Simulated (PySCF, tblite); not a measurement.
# C₉H₆FN: diradical character, part 2 of 3

tblite 0.8.0 and PySCF 2.14.0. Atoms count from 0.

## (7) Diradical character (C9H6FN (triplet)): CASSCF and SC-NEVPT2/def2-SVP (2,2), geometry of multiplicity 1

The job: settings as JSON, then the geometry in Å.

```
{"job": {"kind": "cas", "basis": "def2-SVP", "active": "magnetic"}, "charge": 0, "high_spin_multiplicity": 3}
F     -3.743176    -0.711749    -0.199164
C     -2.493545    -0.275409    -0.079611
C     -2.285324     1.066640     0.318280
N     -1.094507     1.582828     0.469123
C     -0.010046     0.801546     0.235176
C      1.281445     1.361377     0.406713
C      2.406490     0.604138     0.181726
C      2.289614    -0.745323    -0.227062
C      1.051372    -1.317985    -0.402912
C     -0.126810    -0.563222    -0.175606
C     -1.429445    -1.097352    -0.332035
H     -3.160507     1.699960     0.508198
H      1.337885     2.404758     0.722085
H      3.397867     1.042278     0.318038
H      3.192104    -1.335340    -0.402968
H      0.959528    -2.360469    -0.717897
H     -1.586939    -2.132715    -0.642004
```

With the program's defaults for keys left out, this is: CASSCF and SC-NEVPT2/def2-SVP spin states, gas phase.

What it wrote:

```text
start orbitals: natural orbitals of the high-spin HF determinant (converged)
active space: 2 electrons in 2 orbitals, 37 closed; orbitals optimised for multiplicities 3 1
macro   0  E = -497.7286376856  dE =  0.000e+00  |g| = 2.021e-01
macro   1  E = -497.7410969889  dE = -1.246e-02  |g| = 9.543e-02
macro   2  E = -497.7447223015  dE = -3.625e-03  |g| = 6.154e-02
macro   3  E = -497.7452976597  dE = -5.754e-04  |g| = 2.630e-02
macro   4  E = -497.7456811887  dE = -3.835e-04  |g| = 2.429e-02
macro   5  E = -497.7463305563  dE = -6.494e-04  |g| = 2.705e-02
macro   6  E = -497.7468341232  dE = -5.036e-04  |g| = 3.007e-02
macro   7  E = -497.7474196424  dE = -5.855e-04  |g| = 4.575e-02
macro   8  E = -497.7485197628  dE = -1.100e-03  |g| = 3.920e-02
macro   9  E = -497.7506203928  dE = -2.101e-03  |g| = 5.976e-02
macro  10  E = -497.7512413129  dE = -6.209e-04  |g| = 3.208e-02
macro  11  E = -497.7515092525  dE = -2.679e-04  |g| = 1.594e-02
macro  12  E = -497.7515452247  dE = -3.597e-05  |g| = 7.635e-03
macro  13  E = -497.7515593767  dE = -1.415e-05  |g| = 4.049e-03
macro  14  E = -497.7515624579  dE = -3.081e-06  |g| = 1.771e-03
macro  15  E = -497.7515630964  dE = -6.385e-07  |g| = 9.161e-04
macro  16  E = -497.7515634947  dE = -3.983e-07  |g| = 6.741e-04
macro  17  E = -497.7515638773  dE = -3.826e-07  |g| = 7.563e-04
macro  18  E = -497.7515646842  dE = -8.069e-07  |g| = 9.559e-04
macro  19  E = -497.7515654833  dE = -7.990e-07  |g| = 1.097e-03
macro  20  E = -497.7515667282  dE = -1.245e-06  |g| = 1.197e-03
macro  21  E = -497.7515679020  dE = -1.174e-06  |g| = 1.132e-03
macro  22  E = -497.7515687944  dE = -8.924e-07  |g| = 7.636e-04
macro  23  E = -497.7515691554  dE = -3.610e-07  |g| = 4.688e-04
macro  24  E = -497.7515692764  dE = -1.210e-07  |g| = 3.113e-04
macro  25  E = -497.7515693288  dE = -5.239e-08  |g| = 1.880e-04
CASSCF converged, mean energy = -497.7515693288
2S+1 = 3  root 0  E(CAS) = -497.67934095  E(NEVPT2) = -499.16486212  occupations 1.000 1.000
2S+1 = 1  root 0  E(CAS) = -497.82379771  E(NEVPT2) = -499.30847214  occupations 1.930 0.070
2S+1 = 1  root 1  E(CAS) = -497.50525814  E(NEVPT2) = -499.14964113  occupations 1.057 0.943
2S+1 = 1  root 2  E(CAS) = -497.34840868  E(NEVPT2) = -499.13577170  occupations 1.931 0.069
D(spin-spin) = -0.0822 cm-1, E/D = 0.283
D(spin-orbit) = 0.0000 cm-1, D(total) = -0.0822 cm-1, E/D = 0.283
```

It took 42 s on 1 thread of Intel Xeon at 2.50GHz, shared host; peak memory 0.56 GiB.

In short:

| quantity | value |
| --- | --- |
| low less high spin (NEVPT2) | -90.1 kcal/mol |
| diradical index y0 | 0.07 |
| zero-field D | -0.082 cm⁻¹ |

## (8) Diradical character (C9H6FN (triplet)): wB97X/def2-SVP, geometry of multiplicity 1

Settings changed since step 7:

```diff
@@ -1,2 +1,2 @@
-{"job": {"kind": "cas", "basis": "def2-SVP", "active": "magnetic"}, "charge": 0, "high_spin_multiplicity": 3}
+{"job": {"kind": "bs", "xc": "wB97X", "basis": "def2-SVP", "rks": true, "grid": 1}, "charge": 0, "high_spin_multiplicity": 3}
 F     -3.743176    -0.711749    -0.199164
```

With the program's defaults for keys left out, this is: wB97X/def2-SVP high-spin, broken-symmetry and restricted single points, gas phase.

What it wrote:

```text
high-spin state, multiplicity 3
final grid: 71872 points
cycle   1  E = -500.5272918935  dE = -4.098e-02  |g| = 7.697e-02  |ddm| = 9.069e-01
cycle   2  E = -500.5330333397  dE = -5.741e-03  |g| = 5.350e-02  |ddm| = 1.776e-01
cycle   3  E = -500.5351769614  dE = -2.144e-03  |g| = 2.655e-02  |ddm| = 7.400e-02
cycle   4  E = -500.5367884111  dE = -1.611e-03  |g| = 1.487e-02  |ddm| = 7.160e-02
cycle   5  E = -500.5376027246  dE = -8.143e-04  |g| = 7.598e-03  |ddm| = 6.140e-02
cycle   6  E = -500.5379474583  dE = -3.447e-04  |g| = 5.660e-03  |ddm| = 4.442e-02
cycle   7  E = -500.5381182519  dE = -1.708e-04  |g| = 4.794e-03  |ddm| = 2.618e-02
cycle   8  E = -500.5383983596  dE = -2.801e-04  |g| = 3.832e-03  |ddm| = 4.945e-02
cycle   9  E = -500.5387042876  dE = -3.059e-04  |g| = 3.398e-03  |ddm| = 6.350e-02
cycle  10  E = -500.5388342076  dE = -1.299e-04  |g| = 3.137e-03  |ddm| = 2.773e-02
cycle  11  E = -500.5390411966  dE = -2.070e-04  |g| = 2.990e-03  |ddm| = 4.449e-02
cycle  12  E = -500.5393183900  dE = -2.772e-04  |g| = 2.731e-03  |ddm| = 6.332e-02
cycle  13  E = -500.5395519689  dE = -2.336e-04  |g| = 2.428e-03  |ddm| = 6.061e-02
cycle  14  E = -500.5397479440  dE = -1.960e-04  |g| = 2.054e-03  |ddm| = 5.910e-02
cycle  15  E = -500.5398926605  dE = -1.447e-04  |g| = 1.997e-03  |ddm| = 5.695e-02
cycle  16  E = -500.5399598773  dE = -6.722e-05  |g| = 1.387e-03  |ddm| = 3.183e-02
cycle  17  E = -500.5400377932  dE = -7.792e-05  |g| = 1.895e-03  |ddm| = 7.036e-02
cycle  18  E = -500.5400443717  dE = -6.578e-06  |g| = 9.083e-04  |ddm| = 6.143e-03
cycle  19  E = -500.5400512387  dE = -6.867e-06  |g| = 1.138e-03  |ddm| = 2.656e-02
cycle  20  E = -500.5400528659  dE = -1.627e-06  |g| = 5.756e-04  |ddm| = 3.075e-03
cycle  21  E = -500.5400535937  dE = -7.279e-07  |g| = 2.855e-04  |ddm| = 2.489e-03
cycle  22  E = -500.5400538394  dE = -2.457e-07  |g| = 1.801e-04  |ddm| = 1.004e-03
cycle  23  E = -500.5400538619  dE = -2.248e-08  |g| = 1.267e-04  |ddm| = 1.479e-03
cycle  24  E = -500.5400540101  dE = -1.483e-07  |g| = 1.115e-04  |ddm| = 1.286e-03
cycle  25  E = -500.5400541375  dE = -1.274e-07  |g| = 9.897e-05  |ddm| = 8.817e-04
cycle  26  E = -500.5400543005  dE = -1.630e-07  |g| = 8.433e-05  |ddm| = 1.383e-03
cycle  27  E = -500.5400544468  dE = -1.463e-07  |g| = 7.118e-05  |ddm| = 1.618e-03
cycle  28  E = -500.5400545640  dE = -1.172e-07  |g| = 5.714e-05  |ddm| = 1.560e-03
cycle  29  E = -500.5400546229  dE = -5.888e-08  |g| = 4.661e-05  |ddm| = 9.405e-04
cycle  30  E = -500.5400546584  dE = -3.555e-08  |g| = 3.678e-05  |ddm| = 7.035e-04
cycle  31  E = -500.5400546921  dE = -3.368e-08  |g| = 2.660e-05  |ddm| = 9.130e-04
cycle  32  E = -500.5400547065  dE = -1.441e-08  |g| = 1.905e-05  |ddm| = 6.136e-04
cycle  33  E = -500.5400547128  dE = -6.301e-09  |g| = 1.623e-05  |ddm| = 3.132e-04
converged SCF energy = -500.5400547128

broken-symmetry state, M_S = 0, start: spins of the second site flipped
final grid: 71872 points
cycle   1  E = -500.6191289336  dE = -8.804e-02  |g| = 8.786e-02  |ddm| = 4.967e-01
cycle   2  E = -500.6452721203  dE = -2.614e-02  |g| = 5.701e-02  |ddm| = 2.744e-01
cycle   3  E = -500.6539610934  dE = -8.689e-03  |g| = 4.167e-02  |ddm| = 1.332e-01
cycle   4  E = -500.6615639097  dE = -7.603e-03  |g| = 2.129e-02  |ddm| = 1.852e-01
cycle   5  E = -500.6633142334  dE = -1.750e-03  |g| = 1.654e-02  |ddm| = 6.771e-02
cycle   6  E = -500.6647093632  dE = -1.395e-03  |g| = 1.094e-02  |ddm| = 7.111e-02
cycle   7  E = -500.6657871025  dE = -1.078e-03  |g| = 7.176e-03  |ddm| = 8.275e-02
cycle   8  E = -500.6661559161  dE = -3.688e-04  |g| = 4.819e-03  |ddm| = 4.570e-02
cycle   9  E = -500.6663688629  dE = -2.129e-04  |g| = 2.170e-03  |ddm| = 4.838e-02
cycle  10  E = -500.6664048201  dE = -3.596e-05  |g| = 1.376e-03  |ddm| = 1.950e-02
cycle  11  E = -500.6664120564  dE = -7.236e-06  |g| = 8.566e-04  |ddm| = 7.287e-03
cycle  12  E = -500.6664157059  dE = -3.650e-06  |g| = 4.377e-04  |ddm| = 4.946e-03
cycle  13  E = -500.6664167143  dE = -1.008e-06  |g| = 2.143e-04  |ddm| = 2.343e-03
cycle  14  E = -500.6664168703  dE = -1.560e-07  |g| = 1.130e-04  |ddm| = 8.530e-04
cycle  15  E = -500.6664169006  dE = -3.030e-08  |g| = 5.427e-05  |ddm| = 3.814e-04
cycle  16  E = -500.6664169090  dE = -8.378e-09  |g| = 3.448e-05  |ddm| = 1.639e-04
converged SCF energy = -500.6664169090

<S^2> high spin = 2.0403, broken symmetry = 0.0000
E(HS) - E(BS) = 27733.30 cm-1
J_noodleman = -27733.30 cm-1
J_unprojected = -13866.65 cm-1
J_yamaguchi = -13592.74 cm-1

restricted closed-shell singlet
final grid: 71872 points
cycle   1  E = -500.6614333585  dE = -1.066e-02  |g| = 1.105e-01  |ddm| = 3.828e-01
cycle   2  E = -500.6633028690  dE = -1.870e-03  |g| = 1.039e-01  |ddm| = 2.369e-01
cycle   3  E = -500.6661672992  dE = -2.864e-03  |g| = 1.377e-02  |ddm| = 1.158e-01
cycle   4  E = -500.6663574393  dE = -1.901e-04  |g| = 9.953e-03  |ddm| = 3.658e-02
cycle   5  E = -500.6664144551  dE = -5.702e-05  |g| = 1.687e-03  |ddm| = 2.235e-02
cycle   6  E = -500.6664162691  dE = -1.814e-06  |g| = 1.045e-03  |ddm| = 3.610e-03
cycle   7  E = -500.6664168702  dE = -6.010e-07  |g| = 2.801e-04  |ddm| = 2.129e-03
cycle   8  E = -500.6664169118  dE = -4.162e-08  |g| = 8.135e-05  |ddm| = 6.627e-04
cycle   9  E = -500.6664169140  dE = -2.199e-09  |g| = 2.716e-05  |ddm| = 1.477e-04
converged SCF energy = -500.6664169140
```

Run time: 3.4 min. Hardware: 1 thread of Intel Xeon at 2.50GHz, shared host; peak memory 0.81 GiB.

The broken-symmetry state collapsed to a closed shell, so its J has no meaning.

In short:

| quantity | value |
| --- | --- |
| closed shell less high spin | -79.3 kcal/mol |

## (9) Diradical character (C9H6FN (triplet)): CASSCF and SC-NEVPT2/LANL2DZ (4,4), geometry of multiplicity 1

Settings changed since step 8:

```diff
@@ -1,2 +1,2 @@
-{"job": {"kind": "bs", "xc": "wB97X", "basis": "def2-SVP", "rks": true, "grid": 1}, "charge": 0, "high_spin_multiplicity": 3}
+{"job": {"kind": "cas", "basis": "LANL2DZ", "active": "natural", "max": 4, "x2c": false}, "charge": 0, "high_spin_multiplicity": 3}
 F     -3.743176    -0.711749    -0.199164
```

Level: CASSCF and SC-NEVPT2/LANL2DZ spin states, gas phase.

What it wrote:

```text
start orbitals: natural orbitals of the high-spin HF determinant (converged)
active space: 4 electrons in 4 orbitals, 36 closed; orbitals optimised for multiplicities 3 1
macro   0  E = -497.9997500776  dE =  0.000e+00  |g| = 1.829e-01
macro   1  E = -498.0189592431  dE = -1.921e-02  |g| = 8.629e-02
macro   2  E = -498.0250577741  dE = -6.099e-03  |g| = 8.093e-02
macro   3  E = -498.0298862129  dE = -4.828e-03  |g| = 5.322e-02
macro   4  E = -498.0347718829  dE = -4.886e-03  |g| = 6.699e-02
macro   5  E = -498.0389430869  dE = -4.171e-03  |g| = 8.687e-02
macro   6  E = -498.0445141410  dE = -5.571e-03  |g| = 7.504e-02
macro   7  E = -498.0460714442  dE = -1.557e-03  |g| = 6.694e-02
macro   8  E = -498.0479102393  dE = -1.839e-03  |g| = 2.820e-02
macro   9  E = -498.0480642195  dE = -1.540e-04  |g| = 1.345e-02
macro  10  E = -498.0481379948  dE = -7.378e-05  |g| = 7.819e-03
macro  11  E = -498.0481516954  dE = -1.370e-05  |g| = 4.079e-03
macro  12  E = -498.0481550510  dE = -3.356e-06  |g| = 2.338e-03
macro  13  E = -498.0481561100  dE = -1.059e-06  |g| = 1.795e-03
macro  14  E = -498.0481566179  dE = -5.079e-07  |g| = 1.183e-03
macro  15  E = -498.0481568871  dE = -2.692e-07  |g| = 3.519e-04
macro  16  E = -498.0481569252  dE = -3.812e-08  |g| = 1.946e-04
CASSCF converged, mean energy = -498.0481569252
2S+1 = 3  root 0  E(CAS) = -497.97854633  E(NEVPT2) = -498.85260770  occupations 1.863 1.061 0.940 0.135
2S+1 = 3  root 1  E(CAS) = -497.90542425  E(NEVPT2) = -498.78338404  occupations 1.617 1.298 0.705 0.380
2S+1 = 1  root 0  E(CAS) = -498.11776752  E(NEVPT2) = -499.00541159  occupations 1.934 1.885 0.118 0.063
2S+1 = 1  root 1  E(CAS) = -497.86143565  E(NEVPT2) = -498.74831574  occupations 1.494 1.250 0.884 0.372
2S+1 = 1  root 2  E(CAS) = -497.76708183  E(NEVPT2) = -498.78837448  occupations 1.975 1.192 0.792 0.041
D(spin-spin) = -0.1156 cm-1, E/D = 0.310
D(spin-orbit) = 0.0000 cm-1, D(total) = -0.1156 cm-1, E/D = 0.310
```

Run time: 33 s. Hardware: 1 thread of Intel Xeon at 2.50GHz, shared host; peak memory 0.61 GiB.

In short:

| quantity | value |
| --- | --- |
| low less high spin (NEVPT2) | -95.9 kcal/mol |
| diradical index y0 | 0.12 |
| zero-field D | -0.116 cm⁻¹ |

## (10) Diradical character (C9H6FN (triplet)): CASSCF and SC-NEVPT2/def2-SVP (4,4), geometry of multiplicity 3

The job: settings as JSON, then the geometry in Å.

```
{"job": {"kind": "cas", "basis": "def2-SVP", "active": "natural", "max": 4}, "charge": 0, "high_spin_multiplicity": 3}
F     -3.759038    -0.733420    -0.172864
C     -2.533455    -0.238129    -0.045039
C     -2.336273     1.058661     0.335930
N     -1.085451     1.584152     0.477374
C     -0.029505     0.809393     0.237249
C      1.274857     1.358302     0.390909
C      2.461734     0.572374     0.147385
C      2.350447    -0.723920    -0.241000
C      1.039970    -1.316253    -0.408509
C     -0.144051    -0.573265    -0.174286
C     -1.431762    -1.098798    -0.316025
H     -3.189000     1.712110     0.539512
H      1.343034     2.401584     0.702642
H      3.441830     1.035365     0.279874
H      3.236235    -1.333325    -0.430071
H      0.956021    -2.359764    -0.721017
H     -1.609588    -2.131107    -0.621985
```

With the program's defaults for keys left out, this is: CASSCF and SC-NEVPT2/def2-SVP spin states, gas phase.

What it wrote:

```text
start orbitals: natural orbitals of the high-spin HF determinant (converged)
active space: 4 electrons in 4 orbitals, 36 closed; orbitals optimised for multiplicities 3 1
macro   0  E = -497.7544712033  dE =  0.000e+00  |g| = 1.600e-01
macro   1  E = -497.7652419493  dE = -1.077e-02  |g| = 8.073e-02
macro   2  E = -497.7738901327  dE = -8.648e-03  |g| = 1.223e-01
macro   3  E = -497.7775585839  dE = -3.668e-03  |g| = 5.978e-02
macro   4  E = -497.7796801465  dE = -2.122e-03  |g| = 3.799e-02
macro   5  E = -497.7803173514  dE = -6.372e-04  |g| = 3.398e-02
macro   6  E = -497.7806806022  dE = -3.633e-04  |g| = 1.750e-02
macro   7  E = -497.7807980264  dE = -1.174e-04  |g| = 8.243e-03
macro   8  E = -497.7808877682  dE = -8.974e-05  |g| = 7.699e-03
macro   9  E = -497.7809220421  dE = -3.427e-05  |g| = 6.610e-03
macro  10  E = -497.7809487845  dE = -2.674e-05  |g| = 3.353e-03
macro  11  E = -497.7809561855  dE = -7.401e-06  |g| = 1.902e-03
macro  12  E = -497.7809584412  dE = -2.256e-06  |g| = 1.149e-03
macro  13  E = -497.7809590383  dE = -5.970e-07  |g| = 6.442e-04
macro  14  E = -497.7809592265  dE = -1.882e-07  |g| = 3.654e-04
macro  15  E = -497.7809592924  dE = -6.598e-08  |g| = 2.196e-04
CASSCF converged, mean energy = -497.7809592924
2S+1 = 3  root 0  E(CAS) = -497.73755078  E(NEVPT2) = -499.19250218  occupations 1.926 1.018 0.983 0.073
2S+1 = 3  root 1  E(CAS) = -497.61617967  E(NEVPT2) = -499.09499424  occupations 1.655 1.190 0.835 0.321
2S+1 = 1  root 0  E(CAS) = -497.82436781  E(NEVPT2) = -499.28724790  occupations 1.946 1.855 0.145 0.054
2S+1 = 1  root 1  E(CAS) = -497.58310509  E(NEVPT2) = -499.13869498  occupations 1.972 1.096 0.904 0.028
2S+1 = 1  root 2  E(CAS) = -497.55371651  E(NEVPT2) = -499.07307666  occupations 1.866 1.288 0.699 0.146
D(spin-spin) = 0.0594 cm-1, E/D = 0.042
D(spin-orbit) = 0.0000 cm-1, D(total) = 0.0594 cm-1, E/D = 0.042
```

It took 93 s on 1 thread of Intel Xeon at 2.50GHz, shared host; peak memory 0.56 GiB.

In short:

| quantity | value |
| --- | --- |
| low less high spin (NEVPT2) | -59.5 kcal/mol |
| diradical index y0 | 0.15 |
| zero-field D | 0.059 cm⁻¹ |

(Part 2 of 3 ends here.)
